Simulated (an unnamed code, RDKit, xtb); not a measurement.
# CH8GeO2Si: ranking a sample of isomers

A sample of isomers of CH8GeO2Si is drawn. Aim: find which of them has the lowest free energy at 298.15 K, then its properties. The sample is small against all isomers, and the most stable one of this formula need not be in it.

The funnel: GFN2-xTB relaxations, single points with a density functional, relaxations at r2SCAN-D4/def2-SVP, harmonic vibrations (at GFN2-xTB), and a last energy at a higher level. All values are calculated.

### Step 1. Candidates

Isomers were taken from a list of plausible structures; this is a sample, not all of them. That gives 7 candidates.

| label | SMILES | spin |
| --- | --- | --- |
| c213 | C[O][GeH2][SiH2]O | singlet |
| c232 | O[SiH2]C[O][GeH3] | singlet |
| c506 | CO[SiH2][O][GeH3] | singlet |
| c542 | [SiH3]OC[O][GeH3] | singlet |
| c663 | [CH3][GeH2][O][SiH2]O | singlet |
| c722 | C[O][GeH2][O][SiH3] | singlet |
| c740 | C[Si@H](O)[O][GeH3] | singlet |

Candidates are built by distance geometry, with a force field where one applies, in up to four conformers (letters a to d).

### Step 2. Search with GFN2-xTB

All 24 starts are relaxed the same way. One of them, c663d (taken from a list of plausible isomers, embedded by distance geometry and UFF), in full:

Input file start.xyz:

```xyz
13
c663d
C     -1.284182     2.111669     0.410985
Ge     0.109879     0.912105     1.004564
O     -0.482753    -0.820554     0.864831
O     -1.417407    -0.474397    -1.807321
Si    -0.267550    -1.243016    -0.791302
H     -0.953446     3.190421     0.627394
H     -2.241182     1.927606     0.944995
H     -1.447452     2.002581    -0.693928
H      1.404897     1.110604     0.204575
H      0.393395     1.168954     2.501324
H      1.128576    -0.882666    -1.291219
H     -0.399194    -2.696128    -0.937705
H     -1.185817    -0.737571    -2.751674
```

Run with:

```
xtb start.xyz --gfn 2 --opt
```

Output, shortened:

```text
* xtb version 6.7.1
[...]
          :  # basis functions                  40          :
[...]
          :  # electrons                        32          :
[...]
          :  Hamiltonian                  GFN2-xTB          :
[...]
          :  net charge                          0          :
          :  unpaired electrons                  0          :
[...]
   *** convergence criteria satisfied after 13 iterations ***
[...]
   *** GEOMETRY OPTIMIZATION CONVERGED AFTER 44 ITERATIONS ***
[...]
   *** convergence criteria satisfied after 3 iterations ***
[...]
         ::                     SUMMARY                     ::
         :::::::::::::::::::::::::::::::::::::::::::::::::::::
         :: total energy             -18.130071594957 Eh    ::
         :: gradient norm              0.000197564430 Eh/a0 ::
         :: HOMO-LUMO gap              6.591759567763 eV    ::
         ::.................................................::
         :: SCC energy               -18.269833691796 Eh    ::
         :: -> isotropic ES            0.061258879844 Eh    ::
         :: -> anisotropic ES         -0.000642679673 Eh    ::
         :: -> anisotropic XC          0.000994750769 Eh    ::
         :: -> dispersion             -0.008076349982 Eh    ::
         :: repulsion energy           0.139762096838 Eh    ::
         :: add. restraining           0.000000000000 Eh    ::
         :: total charge              -0.000000000000 e     ::
         :::::::::::::::::::::::::::::::::::::::::::::::::::::
[...]
        16        2.0000           -0.3998379             -10.8801 (HOMO)
        17                         -0.1575952              -4.2884 (LUMO)
[...]
          | TOTAL ENERGY              -18.130071594957 Eh   |
          | GRADIENT NORM               0.000197564430 Eh/α |
          | HOMO-LUMO GAP               6.591759567763 eV   |
           -------------------------------------------------
[...]
```

### Step 3. What the search left

24 of the 24 relaxations converged; 1 ended on a minimum already found. 23 distinct structures remain, the lowest 22 here:

| label | start | SMILES after | spin | energy (kcal/mol) |
| --- | --- | --- | --- | --- |
| c663d | drawn | [CH3][GeH2][O][SiH2]O | singlet | 0.0 |
| c663b | drawn | [CH3][GeH2][O][SiH2]O | singlet | 0.1 |
| c663c | drawn | [CH3][GeH2][O][SiH2]O | singlet | 0.4 |
| c506b | drawn | CO[SiH2][O][GeH3] | singlet | 2.4 |
| c506c | drawn | CO[SiH2][O][GeH3] | singlet | 2.9 |
| c506a | drawn | CO[SiH2][O][GeH3] | singlet | 3.1 |
| c740c | drawn | C[Si@H](O)[O][GeH3] | singlet | 5.2 |
| c740b | drawn | C[Si@H](O)[O][GeH3] | singlet | 5.3 |
| c740a | drawn | C[Si@H](O)[O][GeH3] | singlet | 6.2 |
| c722a | drawn | C[O][GeH2][O][SiH3] | singlet | 19.1 |
| c722c | drawn | C[O][GeH2][O][SiH3] | singlet | 19.6 |
| c722b | drawn | C[O][GeH2][O][SiH3] | singlet | 20.2 |
| c542b | drawn | [SiH3]OC[O][GeH3] | singlet | 29.3 |
| c542d | drawn | [SiH3]OC[O][GeH3] | singlet | 30.0 |
| c542c | drawn | [SiH3]OC[O][GeH3] | singlet | 33.6 |
| c213c | drawn | C[O][GeH2][SiH2]O | singlet | 34.5 |
| c213a | drawn | C[O][GeH2][SiH2]O | singlet | 35.7 |
| c213b | drawn | C[O][GeH2][SiH2]O | singlet | 35.7 |
| c542a | drawn | [SiH3]OC[O][GeH3] | singlet | 36.7 |
| c232d | drawn | O[SiH2]C[O][GeH3] | singlet | 42.0 |
| c232a | drawn | O[SiH2]C[O][GeH3] | singlet | 43.8 |
| c232b | drawn | O[SiH2]C[O][GeH3] | singlet | 43.9 |

### Step 4. Screening with a density functional

A choice of the minima (the low ones first, few conformers of a pattern, up to a cap) and the lowest that fell apart get a single point at r2SCAN-D4/def2-SVP on the tight-binding geometry, and one at HF/STO-3G for comparison. The lowest singlets are also tried as triplets at the same geometry (label ending in t). Within 30 kcal/mol but not screened, among others: c663c, c506a, c740a, c722b. The first, c663d:

Input file input.yaml:

```yaml
crystal:
  periodic: [false, false, false]
  atoms:
    - symbol: C
      position_ang: [-1.400058, 2.090907, 0.471422]
    - symbol: Ge
      position_ang: [0.231397, 1.132291, 1.000495]
    - symbol: O
      position_ang: [0.141598, -0.522020, 0.433036]
    - symbol: O
      position_ang: [-0.887419, -0.309934, -1.947891]
    - symbol: Si
      position_ang: [-0.202102, -1.356740, -0.900609]
    - symbol: H
      position_ang: [-1.369262, 3.131549, 0.781208]
    - symbol: H
      position_ang: [-2.271584, 1.618901, 0.919518]
    - symbol: H
      position_ang: [-1.506421, 2.048035, -0.609702]
    - symbol: H
      position_ang: [1.503516, 1.699443, 0.413131]
    - symbol: H
      position_ang: [0.404922, 0.912679, 2.482072]
    - symbol: H
      position_ang: [1.045054, -1.875539, -1.456820]
    - symbol: H
      position_ang: [-1.158846, -2.382479, -0.497551]
    - symbol: H
      position_ang: [-1.173030, -0.617485, -2.802790]
basis:
  gaussian:
    orbitals: def2-SVP
hamiltonian:
  xc: r2scan
  dispersion: d4
scf:
  lower_state_search: off
```

Run with:

```
dft run input.yaml --threads 4 --pin off --max-ram 7830MiB --events-out events.jsonl --progress --plain --runs-dir runs
```

Output, shortened:

```text
Warning: RAYON_NUM_THREADS=4 ignored (pool sized by the plan → 4); use --threads N
Functional definition: r2SCAN
  name "r2SCAN"
[...]
1455 factors; their error is unknown
[...]
mean field -69642.85535275 eV, -2559.3277285908 hartree, gradient 9.2e-6 eV, S^2 0.000000; 0 other end points of the search recorded, 0 dependent functions left out
reference -69642.85536509 eV, -2559.3277290441 hartree; 38, 38 occupied and 94, 94 virtual orbitals, 1455 factors
Total energy: -69642.92835394 eV, -2559.3304113350 hartree
Checks for a lower state left out: stability, starts, cluster_reference, orbital_swaps, neighbouring_geometries, increment
```

Run time: 1.9 s. Hardware: 4 threads of Arm Neoverse V1, shared host; peak memory 0.18 GiB.

Relative energies in kcal/mol, each column from its lowest structure that stays in one piece:

| label | SMILES | spin | GFN2-xTB | HF/STO-3G | r2SCAN-D4/def2-SVP |
| --- | --- | --- | --- | --- | --- |
| c740b | C[Si@H](O)[O][GeH3] | singlet | 5.3 | 2.4 | 0.0 |
| c740c | C[Si@H](O)[O][GeH3] | singlet | 5.2 | 0.0 | 0.4 |
| c663d | [CH3][GeH2][O][SiH2]O | singlet | 0.0 | 8.7 | 4.1 |
| c663b | [CH3][GeH2][O][SiH2]O | singlet | 0.1 | 8.9 | 4.6 |
| c506b | CO[SiH2][O][GeH3] | singlet | 2.4 | 11.9 | 23.1 |
| c506c | CO[SiH2][O][GeH3] | singlet | 2.9 | 18.4 | 24.5 |
| c722a | C[O][GeH2][O][SiH3] | singlet | 19.1 | 22.4 | 37.6 |
| c722c | C[O][GeH2][O][SiH3] | singlet | 19.6 | 23.9 | 38.2 |
| c542b | [SiH3]OC[O][GeH3] | singlet | 29.3 | 29.0 | 59.5 |
| c740bt | C[Si@H](O)[O][GeH3] | triplet | – | – | 155.2 |
| c663dt | [CH3][GeH2][O][SiH2]O | triplet | – | – | 161.4 |

Measured from c740b, GFN2-xTB misplaces c542b by 35 kcal/mol against r2SCAN-D4/def2-SVP, so minima dropped on its energies alone could hide the lowest isomer.

(Part 1 of 3 ends here.)
